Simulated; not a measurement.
# Pd7Pt12Au5: melt and quench

This session takes Pd7Pt12Au5 and sets out to follow a random packing through a hot liquid and a fast quench, and see what structure it leaves.

All numbers below are computed with an electronic-structure code (DFT PBE, scalar-relativistic, plane waves, PAW).

**1. The system as given**

The cell holds 24 atoms (Au5Pd7Pt12): a = 7.382 Å, b = 7.608 Å, c = 6.994 Å, α = 92.25°, β = 88.70°, γ = 92.74°.

It is the last frame of an earlier stage of the same melt, run at 2660 K.

Coordinates:

```cif
data_structure
_symmetry_space_group_name_H-M 'P 1'
_symmetry_Int_Tables_number 1
_cell_length_a 7.3822
_cell_length_b 7.6079
_cell_length_c 6.9945
_cell_angle_alpha 92.251
_cell_angle_beta 88.702
_cell_angle_gamma 92.744
_cell_volume 391.99
loop_
_atom_site_label
_atom_site_type_symbol
_atom_site_fract_x
_atom_site_fract_y
_atom_site_fract_z
_atom_site_occupancy
Pt1 Pt 0.47974 0.38014 0.60275 1
Pt2 Pt 0.89252 0.31724 0.35994 1
Pt3 Pt 0.01089 0.09524 0.04091 1
Pt4 Pt 0.97400 0.82767 0.74082 1
Pt5 Pt 0.30325 0.29788 0.92635 1
Pt6 Pt 0.38051 0.68744 0.63127 1
Pt7 Pt 0.73788 0.62754 0.52454 1
Pt8 Pt 0.01587 0.48980 0.70405 1
Pt9 Pt 0.20784 0.48369 0.36497 1
Pt10 Pt 0.16456 0.19005 0.56292 1
Pt11 Pt 0.53514 0.74537 0.22853 1
Pt12 Pt 0.95332 0.43250 0.04399 1
Pd1 Pd 0.67059 0.87081 0.83452 1
Pd2 Pd 0.12470 0.81951 0.39483 1
Pd3 Pd 0.22670 0.61919 0.04061 1
Pd4 Pd 0.31353 0.89484 0.85714 1
Pd5 Pd 0.88652 0.79198 0.12109 1
Pd6 Pd 0.28874 0.10969 0.21036 1
Pd7 Pd 0.73368 0.22750 0.83818 1
Au1 Au 0.61854 0.55083 0.93545 1
Au2 Au 0.79919 0.00481 0.47962 1
Au3 Au 0.53126 0.40687 0.25736 1
Au4 Au 0.47005 0.03812 0.55102 1
Au5 Au 0.63026 0.09066 0.15338 1
```

**2. Dynamics at 1910 K**

One k point, a Fermi-Dirac width of 0.165 eV and a fixed cell.

The input, input.yaml:

```yaml
crystal:
  lattice:
    - [7.37957, -0.178711, 0.079606]
    - [-0.178711, 7.604515, -0.142198]
    - [0.079606, -0.142198, 6.992558]
  atoms:
    - { symbol: Pt, position: [0.4797430481, 0.3801421114, 0.6027475651] }
    - { symbol: Pt, position: [0.8925151216, 0.3172392349, 0.359939583] }
    - { symbol: Pt, position: [0.0108931092, 0.0952361768, 0.0409090036] }
    - { symbol: Pt, position: [0.974000726, 0.8276724804, 0.7408249982] }
    - { symbol: Pt, position: [0.3032528143, 0.2978754879, 0.9263463791] }
    - { symbol: Pt, position: [0.3805115566, 0.6874411076, 0.6312661419] }
    - { symbol: Pt, position: [0.7378791948, 0.6275406703, 0.5245355411] }
    - { symbol: Pt, position: [0.0158731672, 0.48979964, 0.7040519064] }
    - { symbol: Pt, position: [0.2078396552, 0.4836876081, 0.3649652065] }
    - { symbol: Pt, position: [0.1645603757, 0.1900466298, 0.5629161734] }
    - { symbol: Pt, position: [0.5351441762, 0.7453704803, 0.2285347932] }
    - { symbol: Pt, position: [0.9533217549, 0.4324992897, 0.0439945701] }
    - { symbol: Pd, position: [0.6705946054, 0.87081138, 0.8345215592] }
    - { symbol: Pd, position: [0.1247004194, 0.819514687, 0.3948285982] }
    - { symbol: Pd, position: [0.2267028101, 0.6191863002, 0.0406090951] }
    - { symbol: Pd, position: [0.3135274758, 0.894839197, 0.8571384939] }
    - { symbol: Pd, position: [0.886518486, 0.7919823291, 0.1210871226] }
    - { symbol: Pd, position: [0.2887398973, 0.1096890599, 0.2103585236] }
    - { symbol: Pd, position: [0.7336766416, 0.2275009145, 0.8381837152] }
    - { symbol: Au, position: [0.618543, 0.550828021, 0.9354456067] }
    - { symbol: Au, position: [0.7991928356, 0.0048122593, 0.4796248191] }
    - { symbol: Au, position: [0.5312573809, 0.4068746089, 0.2573639121] }
    - { symbol: Au, position: [0.4700503916, 0.0381199631, 0.5510218415] }
    - { symbol: Au, position: [0.630261346, 0.0906587315, 0.1533829933] }
  symmetry: { detect: false }
basis:
  ecutwfc: 420
  xc_grid: 1
kpoints:
  mp_grid: { grid: [1, 1, 1], shift: [0.25, 0.25, 0.25] }
hamiltonian:
  xc: pbe
scf:
  occupations: { method: fermi_dirac, width: 0.1646 }
  lower_state_search: "off"
  convergence: { dr2_threshold: 1.0e-05 }
output:
  forces: true
  stress: true
md:
  timestep: 3.0
  n_steps: 41
  ensemble: nvt_langevin
  friction: 0.03
  temperature: 1910.0
  initial_velocities: maxwell_boltzmann
  seed: 26559
```

On the command line:

```sh
$ dft run input.yaml --threads 2 --pin off --max-ram 5120MiB --backend cpu --events-out ev --progress --plain --runs-dir out
```

Output (excerpt; [...] marks lines left out):

```text
Warning: scf.convergence.dr2_threshold = 1e-5 eV is looser than this run's default, which is 1e-7 eV or tighter. The error in the forces grows as the threshold's square root, so leave the key out unless less accurate forces are enough
Warning: output.stress: scf.convergence.dr2_threshold = 1e-5 eV is looser than the 2.4e-9 eV advised for a printed stress (1e-10 eV for each atom of the cell: 24). What an SCF threshold leaves in a stress goes as its square root, and in the free energy as the threshold itself, and one [...]
Warning: RAYON_NUM_THREADS=2 ignored (pool sized by the plan → 2); use --threads N
band count auto-derived: 268 (N_el = 437.0; filled up to band 219; 263 by the electrons, moments and atoms)
[...]
Pseudopotentials: kind: paw
Pseudopotential: Pt, paw, valence charge 18, recommended cutoff 420 eV (normal), Pt.paw
Pseudopotential: Pd, paw, valence charge 18, recommended cutoff 420 eV (normal), Pd.paw
Pseudopotential: Au, paw, valence charge 19, recommended cutoff 420 eV (normal), Au.paw
Functional definition: PBE
[...]
Crystal: 24 atoms, lattice volume = 391.992 Å³
Basis set: ecut = 420 eV, 7671 PW (Γ)
Bands: 268, of which v1, the nominal top of the filled ones, is band 219 counted from 1 (218 counted from 0)
Symmetry: 1 space group operations
k-points: 1
[...]
SCF iter   1: F=—  HF=-264823.379818 eV  |F-HF|=—  |Δ(HF+E_count)|=         —  Δρ=1.15e-2  dr2=4.47e-1  ethr=1.77e-3  ⟨swp⟩=5.0  Hψ=946  notcnv=0  defer=22
[...]
md step     0: t =     0.00 fs  T =  1830.4 K  F+E_penalty+E_count = -264823.33085471 eV  E_kin = 5.678392 eV  P_inst = 17.2514 GPa  (6 SCF iters)
[...]
md step     1: t =     3.00 fs  T =  1712.3 K  F+E_penalty+E_count = -264823.32279629 eV  E_kin = 5.312089 eV  P_inst = 17.1686 GPa  (6 SCF iters)
[...]
SCF iter   1: F=—  HF=-264823.370827 eV  |F-HF|=—  |Δ(HF+E_count)|=         —  Δρ=3.30e-3  dr2=2.48e-2  ethr=5.77e-6  ⟨swp⟩=2.0  Hψ=1168  notcnv=0
```

**3. The log goes on: Langevin dynamics at 1910 K from the last frame before**

The log, continued (excerpt; [...] marks lines left out):

```text
[...]
SCF iter   2: F=—  HF=-264823.367678 eV  |F-HF|=—  |Δ(HF+E_count)|=   3.15e-3  Δρ=1.78e-3  dr2=8.38e-3  ethr=5.68e-6  ⟨swp⟩=1.0  Hψ=268  notcnv=0
[...]
md step     2: t =     6.00 fs  T =  1917.0 K  F+E_penalty+E_count = -264823.36444773 eV  E_kin = 5.947069 eV  P_inst = 17.2520 GPa  (6 SCF iters)
[...]
md step    12: t =    36.00 fs  T =  1861.2 K  F+E_penalty+E_count = -264823.92371206 eV  E_kin = 5.773957 eV  P_inst = 16.3935 GPa  (4 SCF iters)
[...]
md step    22: t =    66.00 fs  T =  1722.2 K  F+E_penalty+E_count = -264824.90767943 eV  E_kin = 5.342716 eV  P_inst = 14.6967 GPa  (4 SCF iters)
[...]
md step    32: t =    96.00 fs  T =  2272.6 K  F+E_penalty+E_count = -264824.85767531 eV  E_kin = 7.050121 eV  P_inst = 15.5379 GPa  (5 SCF iters)
[...]
SCF converged after 6 iterations
Free energy (F): -264824.603045 eV
[...]
E sigma→0 (E₀):  -264823.395071 eV
Entropy (-TS):   -2.415947 eV (-100.664 meV/atom)
Fermi energy:    20.099852 eV
[...]
--- Forces (eV/Å), atoms counted from 1 ---
  atom   1  Pt    -1.08574990    -1.11703711    -1.30649738
  atom   2  Pt    -1.02863213     1.17006398     0.02674160
  atom   3  Pt     0.16975609     0.06408980     0.08933627
  atom   4  Pt    -0.89362061    -1.23719773     1.11775077
  atom   5  Pt    -0.84410640    -1.21461294    -0.13373145
  atom   6  Pt    -0.45030344     0.63007022     1.82776959
  atom   7  Pt     0.92141531    -1.20434524    -0.83850205
  atom   8  Pt     2.41106271     1.23428391    -2.14696182
[...]
--- Stress (GPa, compression-positive) ---
        9.575087      -0.848524       1.665429
       -0.848525      20.211486      -0.391272
        1.665428      -0.391273      13.654636
  P = ⅓ Tr σ = 14.4804 GPa (144.804 kbar)
--- MD trajectory: 41 steps, t = 0.0 → 123.0 fs ---
  final state: T = 1766.9 K   F+E_penalty+E_count = -264824.60304487 eV   E_kin = 5.481347 eV
```

Run time: 4.8 min. Hardware: 2 threads of Arm Neoverse V1, shared host; peak memory 0.92 GiB.

**4. What the atoms did**

One step in 2; energies are changes from step 0; msd is the mean square displacement from the start, the centre of mass held:

```csv
time (fs),T (K),potential energy change (meV/atom),pressure (GPa),msd Pd (Å²),msd Au (Å²),msd Pt (Å²)
0.0,1830,0.0,17.3,0.000,0.000,0.000
6.0,1917,-1.4,17.3,0.002,0.001,0.001
12.0,2688,-6.8,17.7,0.006,0.004,0.003
18.0,2632,-16.1,17.3,0.015,0.010,0.007
24.0,2123,-21.9,16.7,0.028,0.017,0.011
30.0,1946,-17.4,16.7,0.043,0.025,0.014
36.0,1861,-24.7,16.4,0.058,0.032,0.017
42.0,1919,-36.8,16.1,0.074,0.040,0.019
48.0,1922,-46.6,15.8,0.089,0.047,0.021
54.0,1767,-53.4,15.4,0.105,0.055,0.023
60.0,1771,-58.7,15.1,0.116,0.062,0.025
66.0,1722,-65.7,14.7,0.128,0.064,0.025
72.0,1813,-65.0,14.7,0.151,0.066,0.027
78.0,1674,-65.5,14.6,0.170,0.068,0.030
84.0,1413,-67.0,14.4,0.181,0.070,0.033
90.0,1571,-66.9,14.6,0.192,0.071,0.036
96.0,2273,-63.6,15.5,0.204,0.073,0.040
102.0,1968,-59.4,15.7,0.220,0.075,0.047
108.0,1854,-53.0,16.0,0.235,0.078,0.054
114.0,1417,-52.6,15.7,0.239,0.081,0.059
120.0,1627,-52.2,15.9,0.242,0.083,0.063
123.0,1767,-53.0,16.0,0.243,0.084,0.065
```

time (fs), T (K) and a bar:
```
      0.0       1830 ########
      6.0       1917 ##########
     12.0       2688 ##############################
     15.0       2673 ##############################
     21.0       2317 ####################
     27.0       1899 ##########
     33.0       2046 #############
     36.0       1861 #########
     42.0       1919 ##########
     48.0       1922 ##########
     54.0       1767 ######
     60.0       1771 ######
     63.0       1722 #####
     69.0       1879 #########
     75.0       1725 #####
     81.0       1538 
     87.0       1702 ####
     90.0       1571 #
     96.0       2273 ###################
    102.0       1968 ###########
    108.0       1854 ########
    111.0       1631 ###
    117.0       1530 
    123.0       1767 ######
```

Pair distribution over the second half of the run:

```csv
r (Å),g Pt–Pt,g Pt–Pd,g Pt–Au
0.68,0.00,0.00,0.00
0.84,0.00,0.00,0.00
1.00,0.00,0.00,0.00
1.16,0.00,0.00,0.00
1.32,0.00,0.00,0.00
1.48,0.00,0.00,0.00
1.64,0.00,0.00,0.00
1.80,0.00,0.00,0.00
1.96,0.00,0.00,0.00
2.12,0.00,0.00,0.00
2.28,0.00,0.04,0.00
2.44,0.88,1.33,0.56
2.60,4.37,3.44,2.54
2.76,2.97,2.03,3.74
2.92,2.24,1.79,2.37
3.08,0.84,1.47,0.87
3.24,0.62,1.03,0.82
3.40,0.75,0.63,0.57
```

First peaks of g(r) (not always the tallest), and, where a minimum follows, the mean number of second-named atoms round a first-named one up to the next minimum:

| pair | peak (Å) | height | minimum (Å) | neighbours |
| --- | --- | --- | --- | --- |
| Pt–Pt | 2.60 | 4.4 | - | - |
| Pt–Pd | 2.60 | 3.4 | - | - |
| Pt–Au | 2.76 | 3.7 | - | - |

**5. Positions and forces**

Extended XYZ, with forces in eV/Å:

```xyz
24
Lattice="7.380 -0.179 0.080 -0.179 7.605 -0.142 0.080 -0.142 6.993" Properties=species:S:1:pos:R:3:forces:R:3 pbc="T T T" time_fs=30.0 T=1946 dE=-0.4164
Pt    3.410    2.776    4.164    0.704   -2.776    2.894
Pt    6.557    2.197    2.613   -1.077   -0.039    0.394
Pt    0.031    0.634    0.180   -0.883    1.113   -0.565
Pt    7.071    5.962    5.164    2.147    0.218    1.721
Pt    2.311    1.897    6.465    0.203    0.757   -1.181
Pt    2.833    5.102    4.235   -0.855    1.872   -0.248
Pt    5.433    4.468    3.723    0.364   -0.129   -0.965
Pt    0.155    3.580    4.876    0.830    0.740   -3.967
Pt    1.444    3.648    2.480   -0.429    0.047    0.818
Pt    1.169    1.307    3.984   -1.996   -0.045    0.695
Pt    3.902    5.606    1.595   -0.713    1.509    0.883
Pt    6.968    3.119    0.198   -3.511   -2.415    3.757
Pd    4.680    6.473    5.849   -0.229    0.869    0.021
Pd    0.604    6.226    2.683    1.780   -0.022    0.383
Pd    1.540    4.570    0.157    3.188    2.827   -1.080
Pd    2.193    6.824    5.947   -1.680    0.918    1.175
Pd    6.491    5.825    0.800   -1.038   -1.617   -0.215
Pd    2.202    0.657    1.564   -2.468   -0.483   -0.066
Pd    5.553    1.457    5.557   -0.242    1.075    0.472
Au    4.515    4.009    6.491    0.062   -1.352   -1.658
Au    5.876   -0.256    3.621    1.416   -0.271   -1.990
Au    3.913    3.023    1.774    0.849   -0.509   -1.772
Au    3.374    0.131    3.695    0.722   -1.445    1.458
Au    4.643    0.625    1.179    2.854   -0.841   -0.964
24
Lattice="7.380 -0.179 0.080 -0.179 7.605 -0.142 0.080 -0.142 6.993" Properties=species:S:1:pos:R:3:forces:R:3 pbc="T T T" time_fs=60.0 T=1771 dE=-1.4087
Pt    3.405    2.697    4.137    0.171   -0.879    1.903
Pt    6.585    2.108    2.636   -1.619   -0.358    0.639
Pt   -0.019    0.617    0.162   -1.842    1.119   -0.568
Pt    7.043    5.993    5.211    2.500   -0.939    1.895
Pt    2.352    1.798    6.545    0.339    2.169   -1.272
Pt    2.854    5.135    4.186   -0.999    1.071    0.711
Pt    5.455    4.519    3.725   -0.458   -1.009   -1.488
Pt    0.035    3.518    4.781    0.728    0.713   -0.021
Pt    1.403    3.667    2.489    0.453    0.351   -0.146
Pt    1.119    1.310    3.997   -0.451   -0.944    0.829
Pt    3.826    5.626    1.688   -0.420    0.224   -0.229
Pt    6.906    3.085    0.324   -1.687   -1.244    0.085
Pd    4.498    6.498    5.890    0.726    0.775    0.005
Pd    0.678    6.255    2.679    0.450   -1.038    0.604
Pd    1.576    4.541    0.006    1.834    1.465   -0.747
Pd    2.068    6.948    6.057   -0.931   -1.681   -1.595
Pd    6.447    5.650    0.694   -0.389   -0.242    1.118
Pd    2.058    0.394    1.526   -0.040    0.526    0.396
Pd    5.479    1.457    5.369   -0.010    1.183    1.254
Au    4.453    4.014    6.440    0.065   -1.076   -1.210
Au    5.894   -0.439    3.686    0.444    1.036   -3.281
Au    3.946    2.918    1.676   -0.221    1.173   -0.273
Au    3.414    0.131    3.564    0.013   -0.652    2.210
Au    4.761    0.614    1.185    1.345   -1.743   -0.820
24
Lattice="7.380 -0.179 0.080 -0.179 7.605 -0.142 0.080 -0.142 6.993" Properties=species:S:1:pos:R:3:forces:R:3 pbc="T T T" time_fs=93.0 T=1941 dE=-1.5590
Pt    3.464    2.622    4.212   -1.300    0.004    0.046
Pt    6.584    2.035    2.633   -1.005    0.247    0.683
Pt   -0.201    0.625    0.080   -0.214    0.755   -1.006
Pt    7.023    5.973    5.222    0.860   -1.437    1.792
Pt    2.381    1.908    6.596   -0.264   -0.559   -0.212
Pt    2.869    5.159    4.174    0.003   -0.791    0.868
Pt    5.444    4.582    3.616   -0.227   -1.266   -1.178
Pt   -0.079    3.477    4.826    1.441    1.834   -1.090
Pt    1.383    3.665    2.451    0.785   -1.114    0.078
Pt    1.004    1.273    4.102    1.411   -1.267    0.472
Pt    3.748    5.656    1.665   -0.204   -0.132   -0.553
Pt    6.909    3.031    0.348   -0.934   -0.542    0.440
Pd    4.319    6.472    6.016    2.225    1.015   -0.444
Pd    0.875    6.081    2.878   -0.999    0.022    0.212
Pd    1.597    4.564   -0.057    1.047    1.076   -0.318
Pd    1.941    6.874    5.995   -1.131    0.571   -1.674
Pd    6.515    5.545    0.664   -0.577    0.377    1.772
Pd    1.848    0.159    1.462    0.960    1.305    0.963
Pd    5.488    1.598    5.358   -0.296   -1.364    1.017
Au    4.372    3.958    6.397    0.734   -0.354   -0.880
Au    6.033   -0.445    3.600   -0.374    1.483   -2.316
Au    4.034    2.927    1.689   -0.921    2.138    0.813
Au    3.493    0.092    3.544   -1.062    0.615    1.272
Au    4.780    0.660    1.181    0.042   -2.615   -0.754
24
Lattice="7.380 -0.179 0.080 -0.179 7.605 -0.142 0.080 -0.142 6.993" Properties=species:S:1:pos:R:3:forces:R:3 pbc="T T T" time_fs=123.0 T=1767 dE=-1.2722
Pt    3.458    2.659    4.299   -1.086   -1.117   -1.306
Pt    6.543    2.031    2.732   -1.029    1.170    0.027
Pt   -0.322    0.687   -0.102    0.170    0.064    0.089
Pt    7.006    5.916    5.238   -0.894   -1.237    1.118
Pt    2.375    1.995    6.649   -0.844   -1.215   -0.134
Pt    2.975    5.117    4.115   -0.450    0.630    1.828
Pt    5.421    4.649    3.450    0.921   -1.204   -0.839
Pt   -0.186    3.579    4.897    2.411    1.234   -2.147
Pt    1.341    3.604    2.433    1.051   -2.338   -0.243
Pt    1.030    1.264    4.118    1.108   -0.263    0.772
Pt    3.616    5.564    1.642   -0.057    1.652   -0.591
Pt    6.844    3.041    0.399    0.164   -0.316    1.098
Pd    4.275    6.507    6.093    1.240    0.734   -0.602
Pd    0.920    5.919    2.939   -0.983    2.020   -0.311
Pd    1.666    4.679   -0.039   -0.449    0.139   -0.011
Pd    1.786    6.894    5.948    1.175    0.932   -1.904
Pd    6.538    5.517    0.724   -0.684    1.160    1.559
Pd    1.754    0.169    1.414    0.381    0.690    1.905
Pd    5.543    1.705    5.443   -1.712   -2.599    0.055
Au    4.317    3.926    6.367    1.471    1.208   -0.771
Au    6.206   -0.401    3.520   -1.390    0.788   -1.560
Au    4.022    2.977    1.649   -0.686    1.066    1.894
Au    3.494    0.160    3.611   -0.406   -0.513    0.911
Au    4.713    0.661    1.282    0.577   -2.685   -0.837
```

[end of part 1 of 2]
